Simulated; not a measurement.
# Na2Si2Pb2O (element-swapped structure): how the settings move a relaxation

Aim: see which settings change the result for Na2Si2Pb2O (element-swapped structure), by how much, and at what cost.

Method: reference: DFT PBE, plane waves, PAW, scalar-relativistic, no spin polarisation.

## (1) Starting point

The structure is hexagonal, space group P6/mmm (No. 191). Conventional cell: a = 5.246 Å, b = 5.246 Å, c = 7.072 Å, α = 90.00°, β = 90.00°, γ = 120.00°. Si (site symmetry 6mm) is surrounded by 1 O at 1.56 Å. Around O (site symmetry 6/mmm) lie 2 Si at 1.56 Å. Na (site symmetry -6m2) is surrounded by 3 Na at 3.03 Å and 3 O at 3.03 Å and 6 Si at 3.40 to 3.41 Å. Around Pb (site symmetry -6m2) lie 3 Pb at 3.03 Å.

As a file:

```xyz
7
Lattice="2.6230 4.5431 0.0000 -2.6230 4.5431 0.0000 0.0000 0.0000 7.0723" Properties=species:S:1:pos:R:3 pbc="T T T"
Si    0.0000    0.0000    1.9802
Si    0.0000    0.0000    5.0920
O     0.0000    0.0000    3.5361
Na   -0.0003    3.0289    3.5361
Na    0.0003    6.0574    3.5361
Pb   -0.0003    3.0289    0.0000
Pb    0.0003    6.0574    0.0000
```

## (2) Reference

input.yaml

```yaml
crystal:
  lattice:
    - [2.622977, 4.543127, 0.0]
    - [-2.622977, 4.543127, 0.0]
    - [0.0, 0.0, 7.072255]
  atoms:
    - { symbol: Si, position: [0.0, 0.0, 0.28] }
    - { symbol: Si, position: [0.0, 0.0, 0.72] }
    - { symbol: O, position: [0.0, 0.0, 0.5] }
    - { symbol: Na, position: [0.3333, 0.3334, 0.5] }
    - { symbol: Na, position: [0.6667, 0.6666, 0.5] }
    - { symbol: Pb, position: [0.3333, 0.3334, 0.0] }
    - { symbol: Pb, position: [0.6667, 0.6666, 0.0] }
  symmetry: { tolerance: 0.0003 }
kpoints:
  mp_grid: { grid: [4, 4, 3], shift: [0, 0, 0] }
magnetization:
  spin_polarized: false
scf:
  occupations: { method: fermi_dirac }
hamiltonian:
  pseudopotentials: { kind: paw }
  xc: pbe
basis:
  ecutwfc: 420
output:
  forces: true
  stress: true
  eigenvalues: true
relax:
  max_steps: 40
  cell: {}
```

The run is started by

```console
$ dft run input.yaml --threads 1 --pin off --max-ram 2560MiB --backend cpu --events-out ev --progress --plain --runs-dir out
```

Log (excerpt; [...] marks lines left out):

```text
Warning: the atoms were moved onto the symmetric positions of the space group found under crystal.symmetry.tolerance 3.0e-4 (fractional; no operation is sought that the atoms, as they stand in a round, miss by more than twice it, and no atom is moved by as much as it), and the run uses [...]
Warning: RAYON_NUM_THREADS=1 ignored (pool sized by the plan → 1); use --threads N
[...]
Pseudopotentials: kind: paw
Pseudopotential: Si, paw, valence charge 4, recommended cutoff 420 eV (normal), Si.paw
Pseudopotential: O, paw, valence charge 6, recommended cutoff 420 eV (normal), O.paw
Pseudopotential: Na, paw, valence charge 9, recommended cutoff 420 eV (normal), Na.paw
Pseudopotential: Pb, paw, valence charge 14, recommended cutoff 420 eV (normal), Pb.paw
Functional definition: PBE
[...]
Crystal: 7 atoms, lattice volume = 168.553 Å³
Basis set: ecut = 420 eV, 3305 PW (Γ), exchange–correlation on 72×72×96 points (8 copies of the dense FFT grid, shifted against one another)
Bands: 37, of which v1, the nominal top of the filled ones, is band 30 counted from 1 (29 counted from 0)
Symmetry: 24 space group operations
Space group: P6/mmm (ITA 191), of the structure as read, at distance tolerance 1.7e-3 Å
k-points: 8 of 48
[...]
SCF iter   1: F=—  HF=-28621.818919 eV  |F-HF|=—  |Δ(HF+E_count)|=         —  Δρ=5.19e-3  dr2=4.57e-2  ethr=1.77e-3  ⟨swp⟩=8.2  Hψ=1472  notcnv=0
[...]
E sigma→0 (E₀):  -28623.383272 eV
Entropy (-TS):   -0.135381 eV (-19.340 meV/atom)
Fermi energy:    7.264857 eV
[...]
--- Forces (eV/Å), atoms counted from 1 ---
  atom   1  Si     0.00000000     0.00000000    -0.00090184
  atom   2  Si     0.00000000    -0.00000000     0.00090184
  atom   3  O      0.00000000     0.00000000     0.00000000
  atom   4  Na     0.00000000     0.00000000     0.00000000
  atom   5  Na     0.00000000    -0.00000000    -0.00000000
  atom   6  Pb     0.00000000    -0.00000000    -0.00000000
  atom   7  Pb    -0.00000000     0.00000000     0.00000000
[...]
--- Stress (GPa, compression-positive) ---
        0.012493      -0.000000       0.000000
       -0.000000       0.012493      -0.000000
        0.000000      -0.000000       0.013620
  P = ⅓ Tr σ = 0.0129 GPa (0.129 kbar)
--- Band table (eV; the first three rows and the last of 8) ---
[...]
--- Relaxed structure (8 steps of the walk, 8 accepted, 2 SCFs on fresh bases) ---
  F+E_penalty+E_count = -28623.45096291 eV   max|allowed force component| = 9.018e-4 eV/Å   (the final SCF, on the basis selected at the relaxed cell)
  cell:  # Å, volume = 165.5798 Å³
    - [2.76488639213781, 4.788923708338494, 0.0]
    - [-2.76488639213781, 4.788923708338494, 0.0]
    - [0.0, 0.0, 6.2526227361435724]
  atoms:
    - { symbol: Si, position: [-3.2199060974794624e-35, -9.909217755627499e-36, 0.22197324735606352] }
    - { symbol: Si, position: [7.589864923757395e-35, -4.7132544217240656e-35, 0.7780267526439366] }
    - { symbol: O, position: [3.9294086253187384e-35, -9.597466818469939e-35, 0.5] }
    - { symbol: Na, position: [0.3333333333333332, 0.3333333333333332, 0.5] }
    - { symbol: Na, position: [0.6666666666666664, 0.6666666666666664, 0.5] }
    - { symbol: Pb, position: [0.3333333333333332, 0.3333333333333332, -4.380102941446153e-21] }
    - { symbol: Pb, position: [0.6666666666666664, 0.6666666666666664, -4.380102941446153e-21] }
```

It took 49 s on 1 thread of Intel Xeon Platinum 8259CL at 2.50GHz (Skylake/Cascade Lake), shared host; peak memory 0.49 GiB.

## (3) Changing settings: scf.algorithm direct_min, f_tol 0.1, max_displacement 0.5

input.yaml, as its differences from that of step 2:

```diff
@@ -20,2 +20,3 @@
   occupations: { method: fermi_dirac }
+  algorithm: direct_min
 hamiltonian:
@@ -32 +33,3 @@
   cell: {}
+  f_tol: 0.1
+  max_displacement: 0.5
```

The run is started by

```console
$ dft run input.yaml --threads 1 --pin off --max-ram 2560MiB --backend cpu --events-out ev --progress --plain --runs-dir out
```

Log (excerpt; [...] marks lines left out):

```text
Warning: the atoms were moved onto the symmetric positions of the space group found under crystal.symmetry.tolerance 3.0e-4 (fractional; no operation is sought that the atoms, as they stand in a round, miss by more than twice it, and no atom is moved by as much as it), and the run uses [...]
Warning: RAYON_NUM_THREADS=1 ignored (pool sized by the plan → 1); use --threads N
[...]
[... 6 set-up lines as earlier in the session ...]
[...]
Crystal: 7 atoms, lattice volume = 168.553 Å³
Basis set: ecut = 420 eV, 3305 PW (Γ), exchange–correlation on 72×72×96 points (8 copies of the dense FFT grid, shifted against one another)
[...]
        0.027253       0.000000       0.000000
        0.000000       0.027253       0.000000
        0.000000       0.000000       0.003306
  P = ⅓ Tr σ = 0.0193 GPa (0.193 kbar)
--- Band table (eV; the first three rows and the last of 8) ---
[...]
--- Relaxed structure (8 steps of the walk, 8 accepted, 2 SCFs on fresh bases) ---
  F+E_penalty+E_count = -28623.45097112 eV   max|allowed force component| = 1.585e-3 eV/Å   (the final SCF, on the basis selected at the relaxed cell)
  cell:  # Å, volume = 165.5305 Å³
    - [2.7642594774694786, 4.787837860280935, 0.0]
    - [-2.7642594774694786, 4.787837860280935, 0.0]
    - [0.0, 0.0, 6.253596297139142]
  atoms:
    - { symbol: Si, position: [-5.28669296190744e-35, 7.44676379749548e-36, 0.22200072466115522] }
    - { symbol: Si, position: [-4.939110847350275e-36, 5.843397281498764e-35, 0.7779992753388446] }
    - { symbol: O, position: [-4.580157049127324e-35, 1.4512122925296645e-35, 0.5] }
    - { symbol: Na, position: [0.33333333333333326, 0.33333333333333326, 0.5] }
    - { symbol: Na, position: [0.6666666666666665, 0.6666666666666665, 0.5] }
    - { symbol: Pb, position: [0.33333333333333326, 0.33333333333333326, -5.606531765051077e-19] }
    - { symbol: Pb, position: [0.6666666666666665, 0.6666666666666665, -5.606531765051077e-19] }
```

It took 2.2 min on 1 thread of Intel Xeon Platinum 8259CL at 2.50GHz (Skylake/Cascade Lake), shared host; peak memory 0.54 GiB.

Same state: the changed solver, convergence setting and walk settings leaves the energy within 0.5 meV/atom.

## (4) Variant: occupations.method gaussian, occupations.width 0.1

input.yaml, as its differences from that of step 2:

```diff
@@ -19,3 +19,3 @@
 scf:
-  occupations: { method: fermi_dirac }
+  occupations: { method: gaussian, width: 0.1 }
 hamiltonian:
@@ -29,2 +29,6 @@
   eigenvalues: true
+  write_density: true
+  write_potential: true
+  elf: true
+  volumetric_format: npy
 relax:
```

The run is started by

```console
$ dft run input.yaml --threads 1 --pin off --max-ram 2560MiB --backend cpu --events-out ev --progress --plain --runs-dir out
```

Log (excerpt; [...] marks lines left out):

```text
Warning: the atoms were moved onto the symmetric positions of the space group found under crystal.symmetry.tolerance 3.0e-4 (fractional; no operation is sought that the atoms, as they stand in a round, miss by more than twice it, and no atom is moved by as much as it), and the run uses [...]
Warning: RAYON_NUM_THREADS=1 ignored (pool sized by the plan → 1); use --threads N
[...]
[... 6 set-up lines as earlier in the session ...]
[...]
Crystal: 7 atoms, lattice volume = 168.553 Å³
Basis set: ecut = 420 eV, 3305 PW (Γ), exchange–correlation on 72×72×96 points (8 copies of the dense FFT grid, shifted against one another)
[...]
        0.007585      -0.000000       0.000000
       -0.000000       0.007585       0.000000
        0.000000       0.000000       0.002345
  P = ⅓ Tr σ = 0.0058 GPa (0.058 kbar)
--- Band table (eV; the first three rows and the last of 8) ---
[...]
--- Relaxed structure (8 steps of the walk, 8 accepted, 2 SCFs on fresh bases) ---
  F+E_penalty+E_count = -28623.38184563 eV   max|allowed force component| = 1.455e-3 eV/Å   (the final SCF, on the basis selected at the relaxed cell)
  cell:  # Å, volume = 166.0088 Å³
    - [2.7682185898222484, 4.794695244028805, 0.0]
    - [-2.7682185898222484, 4.794695244028805, 0.0]
    - [0.0, 0.0, 6.253740328089197]
  atoms:
    - { symbol: Si, position: [-2.6205167885009377e-35, 1.0089610723605026e-34, 0.2227036661499788] }
    - { symbol: Si, position: [9.415046718260205e-35, -7.244972129006989e-35, 0.7772963338500212] }
    - { symbol: O, position: [2.7570806074997546e-35, 5.065281283994392e-35, 0.5] }
    - { symbol: Na, position: [0.3333333333333333, 0.3333333333333333, 0.5] }
    - { symbol: Na, position: [0.6666666666666666, 0.6666666666666666, 0.5] }
    - { symbol: Pb, position: [0.3333333333333333, 0.3333333333333333, -5.628432279758308e-19] }
    - { symbol: Pb, position: [0.6666666666666666, 0.6666666666666666, -5.628432279758308e-19] }
```

It took 46 s on 1 thread of Intel Xeon Platinum 8259CL at 2.50GHz (Skylake/Cascade Lake), shared host; peak memory 0.51 GiB.

Changing the smearing moves the energy by +2.5 meV/atom (σ→0 values), and the final volume goes from 165.58 to 166.01 Å³.

## (5) Changed: f_tol 0.001, max_displacement 0.3

input.yaml, as its differences from that of step 2:

```diff
@@ -32 +32,3 @@
   cell: {}
+  f_tol: 0.001
+  max_displacement: 0.3
```

The run is started by

```console
$ dft run input.yaml --threads 1 --pin off --max-ram 2560MiB --backend cpu --events-out ev --progress --plain --runs-dir out
```

Log (excerpt; [...] marks lines left out):

```text
Warning: the atoms were moved onto the symmetric positions of the space group found under crystal.symmetry.tolerance 3.0e-4 (fractional; no operation is sought that the atoms, as they stand in a round, miss by more than twice it, and no atom is moved by as much as it), and the run uses [...]
Warning: RAYON_NUM_THREADS=1 ignored (pool sized by the plan → 1); use --threads N
[...]
[... 6 set-up lines as earlier in the session ...]
[...]
Crystal: 7 atoms, lattice volume = 168.553 Å³
Basis set: ecut = 420 eV, 3305 PW (Γ), exchange–correlation on 72×72×96 points (8 copies of the dense FFT grid, shifted against one another)
[...]
        0.000000       0.014007       0.000000
        0.000000       0.000000       0.000232
  P = ⅓ Tr σ = 0.0094 GPa (0.094 kbar)
--- Band table (eV; the first three rows and the last of 8) ---
[...]
--- Relaxed structure (9 steps of the walk, 9 accepted, 2 SCFs on fresh bases) ---
  F+E_penalty+E_count = -28623.45096009 eV   max|allowed force component| = 6.187e-4 eV/Å   (the final SCF, on the basis selected at the relaxed cell)
  cell:  # Å, volume = 165.5879 Å³
    - [2.7647764854116383, 4.788733344304672, 0.0]
    - [-2.7647764854116383, 4.788733344304672, 0.0]
    - [0.0, 0.0, 6.253425852382519]
  atoms:
    - { symbol: Si, position: [-5.330996620848588e-35, 3.7160573916368924e-35, 0.22199497565176318] }
    - { symbol: Si, position: [1.0197957424738227e-34, -4.924171504343785e-35, 0.7780050243482369] }
    - { symbol: O, position: [3.492207127856116e-35, -1.0406165702918685e-34, 0.5] }
    - { symbol: Na, position: [0.33333333333333326, 0.33333333333333326, 0.5] }
    - { symbol: Na, position: [0.6666666666666665, 0.6666666666666665, 0.5] }
    - { symbol: Pb, position: [0.33333333333333326, 0.33333333333333326, 8.760205882892306e-21] }
    - { symbol: Pb, position: [0.6666666666666665, 0.6666666666666665, 8.760205882892306e-21] }
```

Wall time 48 s (1 thread of Intel Xeon Platinum 8259CL at 2.50GHz (Skylake/Cascade Lake), shared host); peak memory 0.5 GiB.

The changed convergence setting and walk settings doesn't alter the result here (within 0.5 meV/atom).

(Continued in part 2 of 2.)
